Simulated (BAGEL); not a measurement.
# B3LYP/6-31G(d) (density fitting with qzvpp-jkfit, spherical functions) run of CH6BFSi (SMILES CB(F)[SiH3])

What is the energy change on altering one bond length of CH6BFSi at B3LYP/6-31G* (density fitting with qzvpp-jkfit, spherical functions)? 

Program for the calculation: BAGEL 1.2.2.

1 further run of the same task is left out (set aside as unsound or not needed).

### 1 Starting point

CH6BFSi has 10 atoms, charge 0, and is taken as a singlet. SMILES: `CB(F)[SiH3]`. Geometry: relaxed at PBE0-D4/def2-TZVP.

Bond lengths: C1–B2 1.557 Å, B2–F3 1.332 Å, B2–Si4 2.045 Å, C1–H5 1.096 Å, C1–H6 1.092 Å, C1–H7 1.096 Å, Si4–H8 1.490 Å, Si4–H9 1.489 Å, Si4–H10 1.490 Å. Some angles: C1–B2–F3 118.9°, C1–B2–Si4 124.9°, F3–B2–Si4 116.2°, B2–C1–H5 109.9°, B2–C1–H6 113.7°, B2–C1–H7 109.8°, B2–Si4–H8 110.2°, B2–Si4–H9 111.8°, B2–Si4–H10 110.4°, H5–C1–H6 109.1°.

### 2 A single-point energy at B3LYP/6-31G(d) (density fitting with qzvpp-jkfit, spherical functions)

The input, input.json:

```json
{ "bagel": [

{
  "title": "molecule",
  "basis": "6-31gs.json",
  "df_basis": "qzvpp-jkfit",
  "angstrom": true,
  "geometry": [
    { "atom": "C", "xyz": [   -0.194700,    1.062600,   -1.173800 ] },
    { "atom": "B", "xyz": [    0.436400,   -0.202200,   -0.521600 ] },
    { "atom": "F", "xyz": [    1.334700,   -0.902100,   -1.212300 ] },
    { "atom": "Si", "xyz": [   -0.009900,   -0.900200,    1.348500 ] },
    { "atom": "H", "xyz": [   -0.019200,    1.937900,   -0.537600 ] },
    { "atom": "H", "xyz": [    0.178600,    1.270800,   -2.178600 ] },
    { "atom": "H", "xyz": [   -1.285200,    0.955600,   -1.212600 ] },
    { "atom": "H", "xyz": [   -0.585400,   -2.272200,    1.261900 ] },
    { "atom": "H", "xyz": [   -0.994000,   -0.026800,    2.045400 ] },
    { "atom": "H", "xyz": [    1.222000,   -0.974700,    2.183600 ] }
  ]
},
{ "title": "ks", "xc_func": "b3lyp" },
{ "title": "print", "file": "orbitals.molden", "orbitals": true }

]}
```

The basis set 6-31G* is read from a file made from the Basis Set Exchange's data (not shown).

Started as:

```console
$ BAGEL_NUM_THREADS=1 BAGEL input.json > input.out
```

The program printed:

```text
* using 1 threads per process

  ===============================================================
  ===============================================================

  *** Geometry ***

  { "atom" : "C", "xyz" : [     -0.367930,      2.008023,     -2.218161 ] },
  { "atom" : "B", "xyz" : [      0.824676,     -0.382103,     -0.985681 ] },
  { "atom" : "F", "xyz" : [      2.522217,     -1.704722,     -2.290915 ] },
  { "atom" : "Si", "xyz" : [     -0.018708,     -1.701131,      2.548296 ] },
  { "atom" : "H", "xyz" : [     -0.036283,      3.662100,     -1.015917 ] },
  { "atom" : "H", "xyz" : [      0.337505,      2.401464,     -4.116957 ] },
  { "atom" : "H", "xyz" : [     -2.428676,      1.805822,     -2.291482 ] },
  { "atom" : "H", "xyz" : [     -1.106246,     -4.293836,      2.384645 ] },
  { "atom" : "H", "xyz" : [     -1.878388,     -0.050645,      3.865246 ] },
  { "atom" : "H", "xyz" : [      2.309245,     -1.841916,      4.126406 ] },

  Number of auxiliary basis functions:      463

  Since a DF basis is specified, we compute 2- and 3-index integrals:
    o Being stored without compression. Storage requirement is 0.019 GB

  Number of basis functions:       72
  Number of electrons      :       40

    * METHOD: MOLECULE                             0.34

  *** Kohn-Sham DFT ***

    * Removing 17994 points whose weight is below 1.00e-10
    * Grid points: 131066

  === Nuclear Repulsion ===
   144.5030856416

       - DIIS with orbital gradients will be used.

  === KS iteration (b3lyp / 6-31gs.json) ===
      0       -424.61090708          0.14466802           0.51
      1       -400.34180002          0.17946678           0.49
      2       -382.52638290          0.22532201           0.49
      3       -433.72551363          0.10756335           0.49
      4       -438.17368208          0.13254940           0.49
      5       -455.82374137          0.01333185           0.49
      6       -455.88224563          0.01251325           0.49
      7       -455.93778575          0.00418414           0.49
      8       -455.94485626          0.00190932           0.49
      9       -455.94585773          0.00093121           0.49
     10       -455.94614703          0.00006078           0.49
     11       -455.94614845          0.00002339           0.49
     12       -455.94614870          0.00000364           0.49
     13       -455.94614871          0.00000133           0.49
     14       -455.94614871          0.00000042           0.49
     15       -455.94614871          0.00000009           0.49
     16       -455.94614871          0.00000005           0.49
     17       -455.94614871          0.00000001           0.49
    * SCF iteration converged.

    * Permanent dipole moment:
           (    0.205973,    -0.395194,     0.185200) a.u.

    * METHOD: KS                                   9.83

    * METHOD: PRINT                                0.02

  ===============================================================
```

It took 11 s on 1 thread of Arm Neoverse N1, shared host; peak memory 0.45 GiB.

### 3 The distorted shape at the same level

The input, input.json:

```json
{ "bagel" : [

{
  "title" : "molecule",
  "basis" : "6-31gs.json",
  "df_basis" : "qzvpp-jkfit",
  "angstrom" : true,
  "geometry" : [
    { "atom" : "C", "xyz" : [      -0.250686,       1.031375,      -1.023104 ] },
    { "atom" : "B", "xyz" : [       0.380414,      -0.233425,      -0.370904 ] },
    { "atom" : "F", "xyz" : [       1.278714,      -0.933325,      -1.061604 ] },
    { "atom" : "Si", "xyz" : [      -0.065886,      -0.931425,       1.499196 ] },
    { "atom" : "H", "xyz" : [      -0.075186,       1.906675,      -0.386904 ] },
    { "atom" : "H", "xyz" : [       0.178600,       1.270800,      -2.178600 ] },
    { "atom" : "H", "xyz" : [      -1.341186,       0.924375,      -1.061904 ] },
    { "atom" : "H", "xyz" : [      -0.641386,      -2.303425,       1.412596 ] },
    { "atom" : "H", "xyz" : [      -1.049986,      -0.058025,       2.196096 ] },
    { "atom" : "H", "xyz" : [       1.166014,      -1.005925,       2.334296 ] }
  ]
},

{ "title" : "ks", "xc_func" : "b3lyp" },

{ "title" : "print", "file" : "orbitals.molden", "orbitals" : true }

]}
```

The basis set 6-31G* is read from a file made from the Basis Set Exchange's data (not shown).

Started as:

```console
$ BAGEL_NUM_THREADS=1 BAGEL input.json > input.out
```

The program printed:

```text
* using 1 threads per process

  ===============================================================
  ===============================================================

  *** Geometry ***

  { "atom" : "C", "xyz" : [     -0.473728,      1.949016,     -1.933386 ] },
  { "atom" : "B", "xyz" : [      0.718878,     -0.441109,     -0.700907 ] },
  { "atom" : "F", "xyz" : [      2.416419,     -1.763729,     -2.006141 ] },
  { "atom" : "Si", "xyz" : [     -0.124506,     -1.760138,      2.833070 ] },
  { "atom" : "H", "xyz" : [     -0.142081,      3.603094,     -0.731143 ] },
  { "atom" : "H", "xyz" : [      0.337505,      2.401464,     -4.116957 ] },
  { "atom" : "H", "xyz" : [     -2.534474,      1.746816,     -2.006708 ] },
  { "atom" : "H", "xyz" : [     -1.212044,     -4.352842,      2.669420 ] },
  { "atom" : "H", "xyz" : [     -1.984186,     -0.109651,      4.150020 ] },
  { "atom" : "H", "xyz" : [      2.203447,     -1.900923,      4.411180 ] },

  Number of auxiliary basis functions:      463

  Since a DF basis is specified, we compute 2- and 3-index integrals:
    o Being stored without compression. Storage requirement is 0.019 GB

  Number of basis functions:       72
  Number of electrons      :       40

    * METHOD: MOLECULE                             0.34

  *** Kohn-Sham DFT ***

    * Removing 17770 points whose weight is below 1.00e-10
    * Grid points: 131290

  === Nuclear Repulsion ===
   143.9060692587

       - DIIS with orbital gradients will be used.

  === KS iteration (b3lyp / 6-31gs.json) ===
      0       -424.56718160          0.14659664           0.52
      1       -397.97672326          0.15055544           0.49
      2       -384.22932452          0.22937948           0.49
      3       -432.78300147          0.11363367           0.49
      4       -442.63875572          0.11820777           0.49
      5       -445.83478378          0.09396036           0.49
      6       -455.76061654          0.02104140           0.49
      7       -455.60904206          0.03150916           0.49
      8       -455.92271782          0.00478925           0.49
      9       -455.93211348          0.00229244           0.49
     10       -455.93437676          0.00047215           0.49
     11       -455.93448166          0.00016457           0.49
     12       -455.93449837          0.00001694           0.49
     13       -455.93449848          0.00000544           0.49
     14       -455.93449849          0.00000285           0.50
     15       -455.93449849          0.00000074           0.50
     16       -455.93449849          0.00000017           0.50
     17       -455.93449849          0.00000003           0.49
     18       -455.93449849          0.00000002           0.50
     19       -455.93449849          0.00000000           0.49
    * SCF iteration converged.

    * Permanent dipole moment:
           (    0.218576,    -0.371475,     0.126869) a.u.

    * METHOD: KS                                  10.91

    * METHOD: PRINT                                0.02

  ===============================================================
```

Wall time 12 s (1 thread of Arm Neoverse N1, shared host); peak memory 0.45 GiB.

### 4 What came out

Level: B3LYP/6-31G* (density fitting with qzvpp-jkfit, spherical functions).

| quantity | value |
| --- | --- |
| first shape: total energy | -455.94615 Eh |
| first shape: dipole moment | 1.23 D |
| first shape: HOMO energy | -7.50 eV |
| first shape: LUMO energy | -1.01 eV |
| first shape: HOMO–LUMO gap | 6.49 eV |
| distorted shape: total energy | -455.93450 Eh |
| distorted shape: dipole moment | 1.14 D |
| distorted shape: HOMO energy | -7.53 eV |
| distorted shape: LUMO energy | -1.04 eV |
| distorted shape: HOMO–LUMO gap | 6.49 eV |
| energy change with the C1–H6 bond stretched from 1.092 to 1.256 Å | 0.317 eV |

In words: With the C1–H6 bond stretched from 1.092 to 1.256 Å the energy rises by 0.32 eV (7.3 kcal/mol). The first shape isn't relaxed at this level, so the change isn't measured from a minimum.
